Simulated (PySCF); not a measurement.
# One shape, several levels: Si2H4Cl2O (SMILES O[SiH2][SiH](Cl)Cl)

Aim: a comparison of 6 runs (r2SCAN/6-31G, B3LYP/6-31G*, B2PLYP/def2-SVP, r2SCAN/6-31G**, PBE0/6-311+G**, B2PLYP/def2-TZVP) of Si2H4Cl2O. Input form: a Python script.

Program for the calculation: PySCF 2.14.0.

### 1 The structure to begin with

Si2H4Cl2O has 9 atoms, charge 0, and is taken as a singlet. As SMILES, `O[SiH2][SiH](Cl)Cl`. The shape is that of a PBE0-D4/def2-TZVP optimisation. This is one conformer, not always the lowest.

Bond lengths: O1–Si2 1.648 Å, Si2–Si3 2.346 Å, Si3–Cl4 2.053 Å, Si3–Cl5 2.064 Å, O1–H6 0.959 Å, Si2–H7 1.482 Å, Si2–H8 1.489 Å, Si3–H9 1.481 Å. Some angles: O1–Si2–Si3 109.7°, Si2–Si3–Cl4 110.1°, Si2–Si3–Cl5 105.9°, Cl4–Si3–Cl5 109.5°, O1–Si2–H7 106.6°, O1–Si2–H8 112.7°, Si3–Si2–H7 111.3°, Si3–Si2–H8 106.6°, Si2–O1–H6 117.2°, Si2–Si3–H9 117.6°.

### 2 Energy and gradient at r2SCAN/6-31G (run 1)

File calc.py:

```python
import pyscf.grad
from pyscf import gto, dft

mol = gto.M(
    atom='''
O     -1.274242     1.300132     3.490135
Si     1.110403     0.319175     1.744595
Si    -0.197665    -0.111872    -2.469494
Cl     2.392393    -2.203421    -4.459754
Cl    -3.594259    -2.026164    -2.341749
H     -2.817015     0.353379     3.392814
H      3.127497     2.246317     1.992338
H      2.082478    -2.196240     2.546973
H     -0.661971     2.230822    -3.928174
''',
    unit='bohr',
    charge=0,
    verbose=4,
    basis='6-31g',
    max_memory=1860,
)

calc0 = dft.RKS(mol)
calc0.xc = 'r2scan'
calc0.conv_tol = 1e-10
calc0.grids.level = 5
calc0.kernel()
if not calc0.converged:
    calc0 = calc0.newton().run(calc0.mo_coeff, calc0.mo_occ)

e_tot = calc0.e_tot
print('Final energy', e_tot)
grad = calc0.Gradients().kernel()
calc0.analyze()
```

The run is started by

```bash
$ OMP_NUM_THREADS=1 python calc.py
```

The program printed:

```text
PySCF version 2.14.0

[... 101 lines left out ...]
Two-electron Coulomb Energy =         1133.638410407301990
[... 8 lines left out ...]
MO #6   energy= -9.38536846575608  occ= 2
[... 6 lines left out ...]
MO #13  energy= -7.11863523639799  occ= 2
[... 6 lines left out ...]
MO #20  energy= -3.61256210894264  occ= 2
[... 6 lines left out ...]
MO #27  energy= -0.463491960391698 occ= 2
[... 6 lines left out ...]
MO #34  energy= -0.319850915766411 occ= 2
[... 6 lines left out ...]
MO #41  energy= 0.0271602734202872 occ= 0
[... 6 lines left out ...]
MO #48  energy= 0.218086345513248  occ= 0
[... 6 lines left out ...]
MO #55  energy= 0.439222085508515  occ= 0
[... 6 lines left out ...]
MO #62  energy= 0.868840615328968  occ= 0
[... 6 lines left out ...]
MO #69  energy= 1.4360807490337    occ= 0
[... 42 lines left out ...]
pop of  3 Cl 2py          1.99995
pop of  3 Cl 2pz          1.99995
pop of  3 Cl 3px          1.72667
pop of  3 Cl 3py          1.80463
pop of  3 Cl 3pz          1.82809
pop of  3 Cl 4px          0.00283
pop of  3 Cl 4py          0.00245
pop of  3 Cl 4pz          0.00330
pop of  4 Cl 1s           2.00000
pop of  4 Cl 2s           1.99988
pop of  4 Cl 3s           1.88119
pop of  4 Cl 4s           0.00374
pop of  4 Cl 2px          1.99993
pop of  4 Cl 2py          1.99995
pop of  4 Cl 2pz          1.99996
pop of  4 Cl 3px          1.60491
pop of  4 Cl 3py          1.83008
pop of  4 Cl 3pz          1.94086
pop of  4 Cl 4px          0.00328
pop of  4 Cl 4py          0.00217
pop of  4 Cl 4pz          0.00293
pop of  5 H 1s            0.64430
pop of  5 H 2s            0.01606
pop of  6 H 1s            1.03884
pop of  6 H 2s            0.00361
pop of  7 H 1s            1.06144
pop of  7 H 2s            0.00466
pop of  8 H 1s            1.03035
pop of  8 H 2s            0.00525
 ** Mulliken atomic charges  **
charge of    0O =     -0.68096
charge of    1Si =      0.54881
charge of    2Si =      0.45485
charge of    3Cl =     -0.24931
charge of    4Cl =     -0.26887
charge of    5H =      0.33964
charge of    6H =     -0.04245
charge of    7H =     -0.06610
charge of    8H =     -0.03560
Dipole moment(X, Y, Z, Debye):  0.13383,  0.84003,  0.90191
```

Run time: 65 s. Hardware: 1 thread of Intel Xeon at 2.70GHz, shared host; peak memory 0.69 GiB.

### 3 Energy and gradient at B3LYP/6-31G(d) (spherical functions) (run 2)

File input.py:

```python
import pyscf.grad
from pyscf import gto, dft

mol = gto.M(
    atom='''
O       -0.674300       0.688000       1.846900
Si       0.587600       0.168900       0.923200
Si      -0.104600      -0.059200      -1.306800
Cl       1.266000      -1.166000      -2.360000
Cl      -1.902000      -1.072200      -1.239200
H       -1.490700       0.187000       1.795400
H        1.655000       1.188700       1.054300
H        1.102000      -1.162200       1.347800
H       -0.350300       1.180500      -2.078700
''',
    basis='6-31g*',
    max_memory=1860,
    spin=0,
    verbose=3,
)

mf = dft.RKS(mol, xc='b3lyp')
mf.grids.level = 5
mf.conv_tol = 1e-10
mf.kernel()
if not mf.converged:
    mf = mf.newton().run(mf.mo_coeff, mf.mo_occ)

e_final = mf.e_tot
print('Final energy', e_final)
grad = mf.Gradients().kernel()
mf.analyze()
```

The run is started by

```bash
$ OMP_NUM_THREADS=1 python input.py
```

The program printed:

```text
converged SCF energy = -1577.12671649867
[... 15 lines left out ...]
MO #6   energy= -9.46734849196608  occ= 2
[... 7 lines left out ...]
MO #14  energy= -5.34647418390335  occ= 2
[... 7 lines left out ...]
MO #22  energy= -1.02340726766157  occ= 2
[... 7 lines left out ...]
MO #30  energy= -0.398110923481727 occ= 2
[... 7 lines left out ...]
MO #38  energy= -0.0375252681132747 occ= 0
[... 7 lines left out ...]
MO #46  energy= 0.15851487427592   occ= 0
[... 7 lines left out ...]
MO #54  energy= 0.375275156757136  occ= 0
[... 7 lines left out ...]
MO #62  energy= 0.564073920863057  occ= 0
[... 7 lines left out ...]
MO #70  energy= 0.788346384025875  occ= 0
[... 7 lines left out ...]
MO #78  energy= 0.941301018842851  occ= 0
[... 7 lines left out ...]
MO #86  energy= 1.2045848740133    occ= 0
[... 7 lines left out ...]
MO #94  energy= 2.5730339107365    occ= 0
[... 10 lines left out ...]
Dipole moment(X, Y, Z, Debye): -0.20206,  0.57684,  0.86903
```

It took 56 s on 1 thread of Intel Xeon at 2.70GHz, shared host; peak memory 0.93 GiB.

Runs 3 to 4 aren't shown in full; the table further down has their settings and results.

### 4 Energy and forces at PBE0/6-311+G(d,p) (run 5)

File calc.py:

```python
from pyscf import gto, dft

mol = gto.M(
    atom='''
O   -0.674300   0.688000   1.846900
Si   0.587600   0.168900   0.923200
Si  -0.104600  -0.059200  -1.306800
Cl   1.266000  -1.166000  -2.360000
Cl  -1.902000  -1.072200  -1.239200
H   -1.490700   0.187000   1.795400
H    1.655000   1.188700   1.054300
H    1.102000  -1.162200   1.347800
H   -0.350300   1.180500  -2.078700
''',
    verbose=4,
    max_memory=1860,
    basis='6-311+g**',
)

mf = dft.RKS(mol, xc='pbe0')
mf.grids.level = 5
mf.conv_tol = 1e-10
mf.kernel()
if not mf.converged:
    mf = mf.newton().run(mf.mo_coeff, mf.mo_occ)

e_final = mf.e_tot
print('E(%s) = %.9f' % ('PBE0', e_final))
grad = mf.nuc_grad_method().kernel()
mf.analyze()
```

The run is started by

```bash
$ OMP_NUM_THREADS=1 python calc.py
```

The program printed:

```text
PySCF version 2.14.0

[... 101 lines left out ...]
MO #1   energy= -101.740013628361  occ= 2
[... 14 lines left out ...]
MO #16  energy= -3.73782794019503  occ= 2
[... 14 lines left out ...]
MO #31  energy= -0.411797910083465 occ= 2
[... 14 lines left out ...]
MO #46  energy= 0.0512820074903658 occ= 0
[... 14 lines left out ...]
MO #61  energy= 0.192858804240305  occ= 0
[... 14 lines left out ...]
MO #76  energy= 0.434527207411729  occ= 0
[... 14 lines left out ...]
MO #91  energy= 0.838149626501478  occ= 0
[... 14 lines left out ...]
MO #106 energy= 1.11849652255761   occ= 0
[... 14 lines left out ...]
MO #121 energy= 1.58515101604082   occ= 0
[... 14 lines left out ...]
MO #136 energy= 2.66191582469921   occ= 0
[... 14 lines left out ...]
MO #151 energy= 11.4068784250939   occ= 0
[... 14 lines left out ...]
MO #166 energy= 215.985115160687   occ= 0
[... 139 lines left out ...]
pop of  4 Cl 3dxy         0.00449
pop of  4 Cl 3dyz         0.00047
pop of  4 Cl 3dz^2        0.00179
pop of  4 Cl 3dxz         0.00133
pop of  4 Cl 3dx2-y2      0.00282
pop of  5 H 1s            0.62450
pop of  5 H 2s            0.00729
pop of  5 H 3s            0.00680
pop of  5 H 2px           0.00151
pop of  5 H 2py           0.00185
pop of  5 H 2pz           0.00208
pop of  6 H 1s            1.06629
pop of  6 H 2s            0.00410
pop of  6 H 3s            0.00072
pop of  6 H 2px           0.00201
pop of  6 H 2py           0.00199
pop of  6 H 2pz           0.00013
pop of  7 H 1s            1.08541
pop of  7 H 2s            0.00424
pop of  7 H 3s            0.00127
pop of  7 H 2px           0.00053
pop of  7 H 2py           0.00317
pop of  7 H 2pz           0.00055
pop of  8 H 1s            1.06071
pop of  8 H 2s            0.00497
pop of  8 H 3s            0.00126
pop of  8 H 2px           0.00035
pop of  8 H 2py           0.00276
pop of  8 H 2pz           0.00138
 ** Mulliken atomic charges  **
charge of    0O =     -0.73867
charge of    1Si =      0.63577
charge of    2Si =      0.54009
charge of    3Cl =     -0.26646
charge of    4Cl =     -0.28487
charge of    5H =      0.35598
charge of    6H =     -0.07525
charge of    7H =     -0.09517
charge of    8H =     -0.07143
Dipole moment(X, Y, Z, Debye): -0.05187,  0.47029,  0.61858
```

Wall time 2.1 min (1 thread of Intel Xeon at 2.70GHz, shared host); peak memory 2.1 GiB.

### 5 A single-point energy at B2PLYP/def2-TZVP (run 6)

File geometry.xyz:

```xyz
9

O     -0.674300     0.688000     1.846900
Si     0.587600     0.168900     0.923200
Si    -0.104600    -0.059200    -1.306800
Cl     1.266000    -1.166000    -2.360000
Cl    -1.902000    -1.072200    -1.239200
H     -1.490700     0.187000     1.795400
H      1.655000     1.188700     1.054300
H      1.102000    -1.162200     1.347800
H     -0.350300     1.180500    -2.078700
```

File job.py:

```python
from pyscf import gto, dft, mp

mol = gto.Mole()
mol.atom = 'geometry.xyz'
mol.max_memory = 1860
mol.basis = 'def2-tzvp'
mol.charge = 0
mol.verbose = 3
mol.spin = 0
mol.build()

mf = dft.RKS(mol, xc='0.53*HF + 0.47*B88, 0.73*LYP')
mf.grids.level = 5
mf.conv_tol = 1e-10
mf.kernel()
if not mf.converged:
    mf = mf.newton().run(mf.mo_coeff, mf.mo_occ)

pt = mp.MP2(mf, frozen=21).run()
e_final = mf.e_tot + 0.27 * pt.e_corr
print('PT2 part  %.8f' % (0.27 * pt.e_corr))
print('E(%s) = %.9f' % ('B2PLYP', e_final))
mf.analyze()
```

The run is started by

```bash
$ OMP_NUM_THREADS=1 python job.py
```

The program printed:

```text
converged SCF energy = -1576.41100367726
[... 20 lines left out ...]
MO #16  energy= -3.94895967082943  occ= 2
[... 16 lines left out ...]
MO #33  energy= -0.402983962244759 occ= 2
[... 16 lines left out ...]
MO #50  energy= 0.217608776263069  occ= 0
[... 16 lines left out ...]
MO #67  energy= 0.466190464696079  occ= 0
[... 16 lines left out ...]
MO #84  energy= 0.778682658471174  occ= 0
[... 16 lines left out ...]
MO #101 energy= 1.21443927764217   occ= 0
[... 16 lines left out ...]
MO #118 energy= 1.68911340110411   occ= 0
[... 16 lines left out ...]
MO #135 energy= 2.06607901172894   occ= 0
[... 16 lines left out ...]
MO #152 energy= 2.37050605627456   occ= 0
[... 16 lines left out ...]
MO #169 energy= 2.97573987182625   occ= 0
[... 16 lines left out ...]
MO #186 energy= 6.5302416771445    occ= 0
[... 16 lines left out ...]
MO #203 energy= 44.062872890946    occ= 0
[... 10 lines left out ...]
Dipole moment(X, Y, Z, Debye): -0.24273,  0.29736,  0.56165
```

Run time: 4.3 min. Hardware: 1 thread of Intel Xeon at 2.70GHz, shared host; peak memory 1.7 GiB.

### 6 All runs side by side

```csv
run,level,task,frozen core orbitals,energy (Eh),dipole moment (D),HOMO energy (eV),LUMO energy (eV),wall time
1,r2SCAN/6-31G,gradient,–,-1576.768191,1.24,-7.28,-1.65,65 s
2,B3LYP/6-31G* (spherical functions),gradient,–,-1577.126716,1.06,-7.75,-1.02,56 s
3,B2PLYP/def2-SVP,energy,21,-1575.993808,0.71,-8.96,0.65,38 s
4,r2SCAN/6-31G** (spherical functions),gradient,–,-1576.925071,1.13,-7.05,-1.46,1.8 min
5,PBE0/6-311+G**,gradient,–,-1576.580518,0.78,-8.17,-1.23,2.1 min
6,B2PLYP/def2-TZVP,energy,21,-1576.685923,0.68,-9.08,0.26,4.3 min
```

### 7 What came out

| quantity | value |
| --- | --- |
| run 6: total energy | -1576.68592 Eh |
| run 6: dipole moment (SCF part) | 0.68 D |
| run 6: HOMO energy (SCF part's orbitals) | -9.08 eV |
| run 6: LUMO energy (SCF part's orbitals) | 0.26 eV |
| run 6: HOMO–LUMO gap (SCF part's orbitals) | 9.34 eV |

The dipole moment (its size) runs from 0.68 D (B2PLYP/def2-TZVP) to 1.24 D (r2SCAN/6-31G). The two ends differ in method and basis. A double hybrid's value is that of its SCF part. The HOMO–LUMO gap runs from 5.58 eV (r2SCAN/6-31G**) to 9.62 eV (B2PLYP/def2-SVP). Totals of different functionals can't be ranked against each other. All runs together took 11 min, the longest 4.3 min.
